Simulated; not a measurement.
**64-atom supercell of zincblende MgS**

Wanted: energy, pressure and frontier levels of the defect-free cell (PBEsol, HSE06 and r²SCAN).

Method: density functional theory, PAW datasets, plane waves.

## (1) Starting point

64 atoms (32 Mg, 32 S); a = 11.303 Å, b = 11.303 Å, c = 11.303 Å, α = 90.00°, β = 90.00°, γ = 90.00°.

Steps to follow: (2) PBEsol cell relaxation at the single k point (½, ½, ½), on 1 × data-centre GPU with 8 threads; (3) HSE06 single point at the Γ point alone, on 1 × data-centre GPU with 8 threads; (4) r²SCAN single point at the Γ point alone, on 1 × data-centre GPU with 8 threads.

## (2) Relaxing cell and atoms with PBEsol

in.yaml reads:

```yaml
crystal:
  lattice:
    - [11.303065, 0.000000, 0.000000]
    - [0.000000, 11.303065, 0.000000]
    - [0.000000, 0.000000, 11.303065]
  atoms:
    - { symbol: Mg, position: [0.000000, 0.000000, 0.000000] }
    - { symbol: Mg, position: [0.000000, 0.000000, 0.500000] }
    - { symbol: Mg, position: [0.000000, 0.500000, 0.000000] }
    - { symbol: Mg, position: [0.000000, 0.500000, 0.500000] }
    - { symbol: Mg, position: [0.500000, 0.000000, 0.000000] }
    - { symbol: Mg, position: [0.500000, 0.000000, 0.500000] }
    - { symbol: Mg, position: [0.500000, 0.500000, 0.000000] }
    - { symbol: Mg, position: [0.500000, 0.500000, 0.500000] }
    - { symbol: Mg, position: [0.250000, 0.250000, 0.000000] }
    - { symbol: Mg, position: [0.250000, 0.250000, 0.500000] }
    - { symbol: Mg, position: [0.250000, 0.750000, 0.000000] }
    - { symbol: Mg, position: [0.250000, 0.750000, 0.500000] }
    - { symbol: Mg, position: [0.750000, 0.250000, 0.000000] }
    - { symbol: Mg, position: [0.750000, 0.250000, 0.500000] }
    - { symbol: Mg, position: [0.750000, 0.750000, 0.000000] }
    - { symbol: Mg, position: [0.750000, 0.750000, 0.500000] }
    - { symbol: Mg, position: [0.250000, 0.000000, 0.250000] }
    - { symbol: Mg, position: [0.250000, 0.000000, 0.750000] }
    - { symbol: Mg, position: [0.250000, 0.500000, 0.250000] }
    - { symbol: Mg, position: [0.250000, 0.500000, 0.750000] }
    - { symbol: Mg, position: [0.750000, 0.000000, 0.250000] }
    - { symbol: Mg, position: [0.750000, 0.000000, 0.750000] }
    - { symbol: Mg, position: [0.750000, 0.500000, 0.250000] }
    - { symbol: Mg, position: [0.750000, 0.500000, 0.750000] }
    - { symbol: Mg, position: [0.000000, 0.250000, 0.250000] }
    - { symbol: Mg, position: [0.000000, 0.250000, 0.750000] }
    - { symbol: Mg, position: [0.000000, 0.750000, 0.250000] }
    - { symbol: Mg, position: [0.000000, 0.750000, 0.750000] }
    - { symbol: Mg, position: [0.500000, 0.250000, 0.250000] }
    - { symbol: Mg, position: [0.500000, 0.250000, 0.750000] }
    - { symbol: Mg, position: [0.500000, 0.750000, 0.250000] }
    - { symbol: Mg, position: [0.500000, 0.750000, 0.750000] }
    - { symbol: S, position: [0.125000, 0.125000, 0.125000] }
    - { symbol: S, position: [0.125000, 0.125000, 0.625000] }
    - { symbol: S, position: [0.125000, 0.625000, 0.125000] }
    - { symbol: S, position: [0.125000, 0.625000, 0.625000] }
    - { symbol: S, position: [0.625000, 0.125000, 0.125000] }
    - { symbol: S, position: [0.625000, 0.125000, 0.625000] }
    - { symbol: S, position: [0.625000, 0.625000, 0.125000] }
    - { symbol: S, position: [0.625000, 0.625000, 0.625000] }
    - { symbol: S, position: [0.375000, 0.375000, 0.125000] }
    - { symbol: S, position: [0.375000, 0.375000, 0.625000] }
    - { symbol: S, position: [0.375000, 0.875000, 0.125000] }
    - { symbol: S, position: [0.375000, 0.875000, 0.625000] }
    - { symbol: S, position: [0.875000, 0.375000, 0.125000] }
    - { symbol: S, position: [0.875000, 0.375000, 0.625000] }
    - { symbol: S, position: [0.875000, 0.875000, 0.125000] }
    - { symbol: S, position: [0.875000, 0.875000, 0.625000] }
    - { symbol: S, position: [0.375000, 0.125000, 0.375000] }
    - { symbol: S, position: [0.375000, 0.125000, 0.875000] }
    - { symbol: S, position: [0.375000, 0.625000, 0.375000] }
    - { symbol: S, position: [0.375000, 0.625000, 0.875000] }
    - { symbol: S, position: [0.875000, 0.125000, 0.375000] }
    - { symbol: S, position: [0.875000, 0.125000, 0.875000] }
    - { symbol: S, position: [0.875000, 0.625000, 0.375000] }
    - { symbol: S, position: [0.875000, 0.625000, 0.875000] }
    - { symbol: S, position: [0.125000, 0.375000, 0.375000] }
    - { symbol: S, position: [0.125000, 0.375000, 0.875000] }
    - { symbol: S, position: [0.125000, 0.875000, 0.375000] }
    - { symbol: S, position: [0.125000, 0.875000, 0.875000] }
    - { symbol: S, position: [0.625000, 0.375000, 0.375000] }
    - { symbol: S, position: [0.625000, 0.375000, 0.875000] }
    - { symbol: S, position: [0.625000, 0.875000, 0.375000] }
    - { symbol: S, position: [0.625000, 0.875000, 0.875000] }
kpoints:
  mp_grid: { grid: [1, 1, 1], shift: [0.5, 0.5, 0.5] }
hamiltonian:
  xc: pbesol
scf:
  occupations: { method: fermi_dirac, width: 0.01 }
relax:
  f_tol: 0.03
  max_steps: 80
  escape_saddle: false
  adjacent_minimum: "off"
  cell: { fix: [shape] }
output:
  forces: true
  eigenvalues: true
  populations: true
```

Standard output:

```text
Pseudopotentials: kind: paw
Functional definition: PBEsol
  exchange = pbesol_x
  correlation = pbesol_c
Crystal: 64 atoms, lattice volume = 1444.071 Å³
Basis set: ecut = 420 eV, 28257 PW (Γ), exchange–correlation on 160×160×160 points (8 copies of the dense FFT grid, shifted against one another)
Bands: 320, of which v1, the nominal top of the filled ones, is band 256 counted from 1 (255 counted from 0)
Symmetry: 768 space group operations
Space group: F-43m (ITA 216), of the structure as read, at distance tolerance 1.1e-4 Å
k-points: 1
Non-local potential: Mg, projectors of the file, l = 0: 3, l = 1: 2, l = 2: 1
Non-local potential: S, projectors of the file, l = 0: 2, l = 1: 2, l = 2: 2
PAW form: soft (Blöchl's): semilocal exchange-correlation on the pseudo side does not see the compensation charge
PAW frozen core: Mg, regenerated for the run's functional, and the local potential with it (the file was generated under x = pbe(κ = 0.804, μ = 0.2195149727645171), c = pbe(β = 0.06672455060314922))
PAW frozen core: S, regenerated for the run's functional, and the local potential with it (the file was generated under x = pbe(κ = 0.804, μ = 0.2195149727645171), c = pbe(β = 0.06672455060314922))
PAW one-centre angular grid: Mg, 110 points (default); XC on 64 Gauss nodes
PAW one-centre angular grid: S, 110 points (default); XC on 64 Gauss nodes
Initial density: superposition of atomic densities (neutral atoms: chi_scale 0, normalization atom), corrected by the library's trained network
Initial wavefunctions: pseudopotential atomic-orbital guess
Functional: x = pbesol(κ = 0.804, μ = 0.12345679012345678), c = pbesol(β = 0.046)
SCF iter   1: F=—  HF=-89591.947779 eV  |F-HF|=—  |Δ(HF+E_count)|=         —  Δρ=3.00e-3  dr2=1.97e-1  ethr=1.77e-3  ⟨swp⟩=6.0  Hψ=1356  notcnv=0
preconditioner: auto → Resta (q_TF=auto, 2.295 Å⁻¹)  ε∞=3.6  [insulator: Δε(μ)=4.995 eV  Ē_g=9.693 eV  σ=0.010 eV  W_gap=1.00  n_scr=304 (ndim 8)  ℏωp=15.6 eV  f_vac=0.019  D(μ)=0.00/eV (n_scr^D=0)  ε∞_Penn≈3.6]
SCF iter   2: F=—  HF=-89591.891365 eV  |F-HF|=—  |Δ(HF+E_count)|=   5.64e-2  Δρ=1.25e-3  dr2=3.46e-2  ethr=3.85e-5  ⟨swp⟩=3.0  Hψ=520  notcnv=0  defer=32
SCF iter   3: F=—  HF=-89591.885778 eV  |F-HF|=—  |Δ(HF+E_count)|=   5.59e-3  Δρ=3.21e-4  dr2=1.67e-3  ethr=6.75e-6  ⟨swp⟩=2.0  Hψ=440  notcnv=0  defer=32
SCF iter   4: F=—  HF=-89591.887079 eV  |F-HF|=—  |Δ(HF+E_count)|=   1.30e-3  Δρ=4.68e-5  dr2=3.00e-5  ethr=3.27e-7  ⟨swp⟩=2.0  Hψ=344  notcnv=0  defer=32
SCF iter   5: F=—  HF=-89591.886008 eV  |F-HF|=—  |Δ(HF+E_count)|=   1.07e-3  Δρ=1.25e-5  dr2=2.60e-6  ethr=5.86e-9  ⟨swp⟩=3.0  Hψ=544  notcnv=0  defer=32
SCF iter   6: F=—  HF=-89591.886010 eV  |F-HF|=—  |Δ(HF+E_count)|=   2.56e-6  Δρ=2.90e-6  dr2=1.05e-7  ethr=5.08e-10  ⟨swp⟩=2.0  Hψ=544  notcnv=0  defer=32
SCF iter   7: F=-89591.886010 eV  HF=-89591.886010 eV  |F-HF|=5.24e-9  |Δ(HF+E_count)|=   1.53e-7  Δρ=4.34e-7  dr2=2.00e-9  ethr=1.95e-11  ⟨swp⟩=14.0  Hψ=1193  notcnv=0
SCF 1 converged in 7 iterations: F = -89591.886010 eV  dr2 = 2.00e-9
relax step   1: F+E_penalty+E_count = -89591.88601031 eV  Δ(F+E_penalty+E_count) = +0.000e0 eV  max|allowed force component| = 1.301e-24 eV/Å  Δτ_max = 0.0000 Å  P = +0.136 GPa  Ω = 1444.071 Å³  fix = [alpha, beta, gamma, b/a, c/a]  (7 SCF iters, dr2 threshold 1.00e-7 eV, accepted)
Crystal: 64 atoms, lattice volume = 1446.676 Å³
Basis set: ecut = 420 eV, 28353 PW (Γ), exchange–correlation on 160×160×160 points (8 copies of the dense FFT grid, shifted against one another)
Initial density: handed on by an earlier stage of this run
Initial wavefunctions: those handed on with the density
iter 1 solved again at ethr=1.98e-8 eV; its pass at ethr=3.10e-3 eV (dr2=1.02e-4 eV) is discarded
SCF iter   1: F=—  HF=-89591.886485 eV  |F-HF|=—  |Δ(HF+E_count)|=         —  Δρ=6.32e-5  dr2=1.07e-4  ethr=1.98e-8  ⟨swp⟩=2.0  Hψ=1208  notcnv=0
preconditioner: auto → Resta (q_TF=auto, 2.295 Å⁻¹)  ε∞=3.6  [insulator: Δε(μ)=5.020 eV  Ē_g=9.721 eV  σ=0.010 eV  W_gap=1.00  n_scr=304 (ndim 8)  ℏωp=15.6 eV  f_vac=0.018  D(μ)=0.00/eV (n_scr^D=0)  ε∞_Penn≈3.6]
SCF iter   2: F=—  HF=-89591.886439 eV  |F-HF|=—  |Δ(HF+E_count)|=   4.64e-5  Δρ=3.61e-5  dr2=3.64e-5  ethr=1.98e-8  ⟨swp⟩=2.0  Hψ=416  notcnv=0
SCF iter   3: F=—  HF=-89591.887294 eV  |F-HF|=—  |Δ(HF+E_count)|=   8.55e-4  Δρ=8.23e-6  dr2=2.07e-6  ethr=7.11e-9  ⟨swp⟩=2.0  Hψ=384  notcnv=0
SCF iter   4: F=—  HF=-89591.887295 eV  |F-HF|=—  |Δ(HF+E_count)|=   8.23e-7  Δρ=2.12e-6  dr2=5.75e-8  ethr=4.04e-10  ⟨swp⟩=2.0  Hψ=448  notcnv=0
SCF iter   5: F=-89591.887295 eV  HF=-89591.887295 eV  |F-HF|=2.66e-9  |Δ(HF+E_count)|=   1.05e-7  Δρ=2.91e-7  dr2=1.08e-9  ethr=8.99e-12  ⟨swp⟩=3.0  Hψ=836  notcnv=0
SCF 2 converged in 5 iterations: F = -89591.887295 eV  dr2 = 1.08e-9
relax step   2: F+E_penalty+E_count = -89591.88729514 eV  Δ(F+E_penalty+E_count) = -1.285e-3 eV  max|allowed force component| = 1.395e-25 eV/Å  Δτ_max = 0.0000 Å  P = +0.031 GPa  Ω = 1446.676 Å³  energy of the carried Pulay correction = -7.004e-5 eV  fix = [alpha, beta, gamma, b/a, c/a]  (5 SCF iters, dr2 threshold 4.60e-8 eV, accepted)
Initial wavefunctions: pseudopotential atomic-orbital guess (no wavefunctions were taken with the density)
iter 1 solved again at ethr=1.35e-9 eV; its pass at ethr=3.10e-3 eV (dr2=6.93e-6 eV) is discarded
SCF iter   1: F=—  HF=-89591.887305 eV  |F-HF|=—  |Δ(HF+E_count)|=         —  Δρ=4.16e-6  dr2=2.64e-8  ethr=1.35e-9  ⟨swp⟩=4.0  Hψ=2522  notcnv=0
preconditioner: auto → Resta (q_TF=auto, 2.295 Å⁻¹)  ε∞=3.6  [insulator: Δε(μ)=5.020 eV  Ē_g=9.721 eV  σ=0.010 eV  W_gap=1.00  n_scr=304 (ndim 8)  ℏωp=15.6 eV  f_vac=0.016  D(μ)=0.00/eV (n_scr^D=0)  ε∞_Penn≈3.6]
SCF iter   2: F=—  HF=-89591.887778 eV  |F-HF|=—  |Δ(HF+E_count)|=   4.73e-4  Δρ=2.11e-6  dr2=6.75e-9  ethr=5.15e-12  ⟨swp⟩=2.0  Hψ=576  notcnv=0
SCF iter   3: F=—  HF=-89591.887778 eV  |F-HF|=—  |Δ(HF+E_count)|=   4.69e-8  Δρ=6.49e-7  dr2=7.87e-10  ethr=1.32e-12  ⟨swp⟩=2.0  Hψ=448  notcnv=0
SCF iter   4: F=-89591.887778 eV  HF=-89591.887778 eV  |F-HF|=8.73e-11  |Δ(HF+E_count)|=   5.08e-9  Δρ=4.51e-8  dr2=2.46e-11  ethr=1.00e-12  ⟨swp⟩=8.0  Hψ=969  notcnv=0
SCF 3 converged in 4 iterations: F = -89591.887778 eV  dr2 = 2.46e-11
relax step   3: F+E_penalty+E_count = -89591.88777800 eV  Δ(F+E_penalty+E_count) = -4.829e-4 eV  max|allowed force component| = 8.577e-27 eV/Å  Δτ_max = 0.0000 Å  P = +0.031 GPa  Ω = 1446.676 Å³  fix = [alpha, beta, gamma, b/a, c/a]  stress off target by 3.08e-2 GPa on what of the cell is left free  SCF on the basis re-selected at this cell (its energy is not comparable with the rows above)  (4 SC [...]
SCF converged after 4 iterations
Free energy (F): -89591.887778 eV
Harris-Foulkes:  -89591.887778 eV  (|F-HF|=8.73e-11)
Internal energy: -89591.887778 eV  (E = F + TS)
E sigma→0 (E₀):  -89591.887778 eV
Fermi energy:    5.447603 eV
--- Per-component energies (eV) ---
  E_band       = -11795.868798
  E_kinetic    = 5882.958755
  E_local      = -60218.111275  (includes V_loc(G=0)·N_el)
  E_nonlocal   = 3981.787160
  E_hartree    = 21793.351913
  E_xc         = -4018.226921
  E_vxc        = -4018.366393  (∫ρ·V_xc dr)
  E_paw        = -27692.342490  (= ΣΔE_a)
  E_vpaw       = -1010.840914  (= ΣTr[D̂ρ^β])
  E_aug_tail   = -0.000094  (compensation charges beyond the density's cutoff)
  E_ewald      = -29325.170795
  E_core_change = 3.865970  (= ΣΔE_core)
  E_smearing   = -0.000000  (= −TS)
  E_closure    = 0.000000  (closes the sum)
  Σ components = -89591.887778   (vs F -89591.887778, Δ=0.00e0)
--- Forces (eV/Å), atoms counted from 1 ---
  atom   1  Mg    -0.00000000    -0.00000000     0.00000000
  atom   2  Mg     0.00000000     0.00000000     0.00000000
  atom   3  Mg    -0.00000000     0.00000000    -0.00000000
  atom   4  Mg     0.00000000     0.00000000     0.00000000
  atom   5  Mg     0.00000000     0.00000000     0.00000000
  atom   6  Mg     0.00000000     0.00000000    -0.00000000
  atom   7  Mg     0.00000000     0.00000000     0.00000000
  atom   8  Mg     0.00000000     0.00000000     0.00000000
  atom   9  Mg     0.00000000     0.00000000    -0.00000000
  atom  10  Mg     0.00000000     0.00000000     0.00000000
  atom  11  Mg    -0.00000000    -0.00000000     0.00000000
  atom  12  Mg    -0.00000000     0.00000000     0.00000000
  atom  13  Mg    -0.00000000    -0.00000000     0.00000000
  atom  14  Mg    -0.00000000    -0.00000000     0.00000000
  atom  15  Mg    -0.00000000    -0.00000000     0.00000000
  atom  16  Mg    -0.00000000     0.00000000     0.00000000
  atom  17  Mg     0.00000000     0.00000000     0.00000000
  atom  18  Mg    -0.00000000     0.00000000    -0.00000000
  atom  19  Mg     0.00000000     0.00000000     0.00000000
  atom  20  Mg    -0.00000000     0.00000000     0.00000000
  atom  21  Mg     0.00000000     0.00000000     0.00000000
  atom  22  Mg    -0.00000000     0.00000000     0.00000000
  atom  23  Mg     0.00000000     0.00000000     0.00000000
  atom  24  Mg     0.00000000     0.00000000    -0.00000000
  atom  25  Mg    -0.00000000     0.00000000     0.00000000
  atom  26  Mg    -0.00000000     0.00000000    -0.00000000
  atom  27  Mg    -0.00000000     0.00000000    -0.00000000
  atom  28  Mg    -0.00000000     0.00000000    -0.00000000
  atom  29  Mg     0.00000000    -0.00000000     0.00000000
  atom  30  Mg     0.00000000     0.00000000     0.00000000
  atom  31  Mg     0.00000000    -0.00000000    -0.00000000
  atom  32  Mg     0.00000000    -0.00000000     0.00000000
  atom  33  S     -0.00000000    -0.00000000     0.00000000
  atom  34  S     -0.00000000    -0.00000000     0.00000000
  atom  35  S     -0.00000000     0.00000000     0.00000000
  atom  36  S     -0.00000000    -0.00000000     0.00000000
  atom  37  S     -0.00000000     0.00000000     0.00000000
  atom  38  S      0.00000000    -0.00000000     0.00000000
  atom  39  S      0.00000000    -0.00000000     0.00000000
  atom  40  S     -0.00000000    -0.00000000     0.00000000
  atom  41  S      0.00000000    -0.00000000     0.00000000
  atom  42  S     -0.00000000    -0.00000000     0.00000000
  atom  43  S     -0.00000000    -0.00000000     0.00000000
  atom  44  S     -0.00000000    -0.00000000     0.00000000
  atom  45  S     -0.00000000    -0.00000000     0.00000000
  atom  46  S     -0.00000000    -0.00000000     0.00000000
  atom  47  S     -0.00000000    -0.00000000     0.00000000
  atom  48  S     -0.00000000    -0.00000000     0.00000000
  atom  49  S      0.00000000    -0.00000000     0.00000000
  atom  50  S      0.00000000    -0.00000000     0.00000000
  atom  51  S      0.00000000    -0.00000000     0.00000000
  atom  52  S     -0.00000000    -0.00000000     0.00000000
  atom  53  S      0.00000000    -0.00000000     0.00000000
  atom  54  S     -0.00000000    -0.00000000     0.00000000
  atom  55  S     -0.00000000    -0.00000000     0.00000000
  atom  56  S     -0.00000000    -0.00000000     0.00000000
  atom  57  S     -0.00000000    -0.00000000     0.00000000
  atom  58  S     -0.00000000     0.00000000     0.00000000
  atom  59  S     -0.00000000    -0.00000000     0.00000000
  atom  60  S     -0.00000000    -0.00000000     0.00000000
  atom  61  S      0.00000000    -0.00000000     0.00000000
  atom  62  S      0.00000000    -0.00000000     0.00000000
  atom  63  S     -0.00000000    -0.00000000     0.00000000
  atom  64  S     -0.00000000    -0.00000000     0.00000000
  max |Σ_I F_I| component: 7.78e-26 eV/Å
--- Stress (GPa, compression-positive) ---
        0.030816       0.000000       0.000000
        0.000000       0.030816      -0.000000
        0.000000      -0.000000       0.030816
  P = ⅓ Tr σ = 0.0308 GPa (0.308 kbar)
--- Band table (eV) ---
  k-point 0: bands = [... 244 lower levels ..., "2.9343", "2.9343", "2.9343", "2.9343", "2.9343", "2.9343", "2.9343", "2.9343", "2.9343", "2.9343", "2.9343", "2.9343", "7.9540", "7.9540", "7.9540", "7.9540", "7.9540", "7.9540", "7.9540", "7.9540", "8.1621", "8.1621", "8.1621", "8.1621", ... 52 higher levels ...]
--- Relaxed structure (2 steps of the walk, 2 accepted, 1 SCFs on fresh bases) ---
  F+E_penalty+E_count = -89591.88777800 eV   max|allowed force component| = 8.577e-27 eV/Å   (the final SCF, on the basis selected at the relaxed cell)
  cell:  # Å, volume = 1446.6762 Å³
    - [11.309857066410313, 2.6179257378897917e-98, 9.816398469642224e-99]
    - [2.6179257378897917e-98, 11.309857066410313, 9.816398469642224e-99]
    - [9.816398469642224e-99, 9.816398469642224e-99, 11.309857066410313]
  atoms:
    - { symbol: Mg, position: [-3.295518235125333e-36, -1.3282257526831866e-36, 1.1089636390013084e-36] }
    - { symbol: Mg, position: [-1.2765734919106967e-36, -7.513843974790047e-37, 0.5] }
[... 62 atoms left out; the next input holds them all, rounded ...]
--- Löwdin populations: 64 sites ---
  site symbol       q [e]
     0     Mg      8.5934
     1     Mg      8.5934
     2     Mg      8.5934
     3     Mg      8.5934
     4     Mg      8.5934
     5     Mg      8.5934
     6     Mg      8.5934
     7     Mg      8.5934
     8     Mg      8.5934
     9     Mg      8.5934
    10     Mg      8.5934
    11     Mg      8.5934
    12     Mg      8.5934
    13     Mg      8.5934
    14     Mg      8.5934
    15     Mg      8.5934
    16     Mg      8.5934
    17     Mg      8.5934
    18     Mg      8.5934
    19     Mg      8.5934
    20     Mg      8.5934
    21     Mg      8.5934
    22     Mg      8.5934
    23     Mg      8.5934
    24     Mg      8.5934
    25     Mg      8.5934
    26     Mg      8.5934
    27     Mg      8.5934
    28     Mg      8.5934
    29     Mg      8.5934
    30     Mg      8.5934
    31     Mg      8.5934
    32      S      7.2830
    33      S      7.2830
    34      S      7.2830
    35      S      7.2830
    36      S      7.2830
    37      S      7.2830
    38      S      7.2830
    39      S      7.2830
    40      S      7.2830
    41      S      7.2830
    42      S      7.2830
    43      S      7.2830
    44      S      7.2830
    45      S      7.2830
    46      S      7.2830
    47      S      7.2830
    48      S      7.2830
    49      S      7.2830
    50      S      7.2830
    51      S      7.2830
    52      S      7.2830
    53      S      7.2830
    54      S      7.2830
    55      S      7.2830
    56      S      7.2830
    57      S      7.2830
    58      S      7.2830
    59      S      7.2830
    60      S      7.2830
    61      S      7.2830
    62      S      7.2830
    63      S      7.2830
  spilling = 0.007728 (of n_electrons = 512.000000)
```

Wall time 4.8 s (1 × data-centre GPU with 8 threads, shared host); peak host memory 2.1 GiB.

Recorded steps of the relaxation (solves on a freshly chosen basis count as rows, and their energies jump a little):

| accepted step | energy change (eV) | largest force component (eV/Å) | SCF cycles | pressure (GPa) |
| --- | --- | --- | --- | --- |
| 1 | 0.000 | 0.000 | 7 | 0.14 |
| 2 | -0.001 | 0.000 | 5 | 0.03 |
| 3 | -0.002 | 0.000 | 4 | 0.03 |

|  | before | after | change |
| --- | --- | --- | --- |
| a (Å) | 11.303 | 11.310 | +0.06 % |
| b (Å) | 11.303 | 11.310 | +0.06 % |
| c (Å) | 11.303 | 11.310 | +0.06 % |
| volume (Å³/atom) | 22.564 | 22.604 | +0.18 % |

Bond lengths by pair after relaxation (within a distance cut, which drops stretched bonds):

| pair | count | mean (Å) | spread (Å) | least | most |
| --- | --- | --- | --- | --- | --- |
| Mg–S | 128 | 2.449 | 0.000 | 2.449 | 2.449 |

Top filled level 2.934 eV, lowest empty level 7.954 eV: 5.02 eV apart at the single k point (½, ½, ½).

(Part 1 of 3 ends here.)
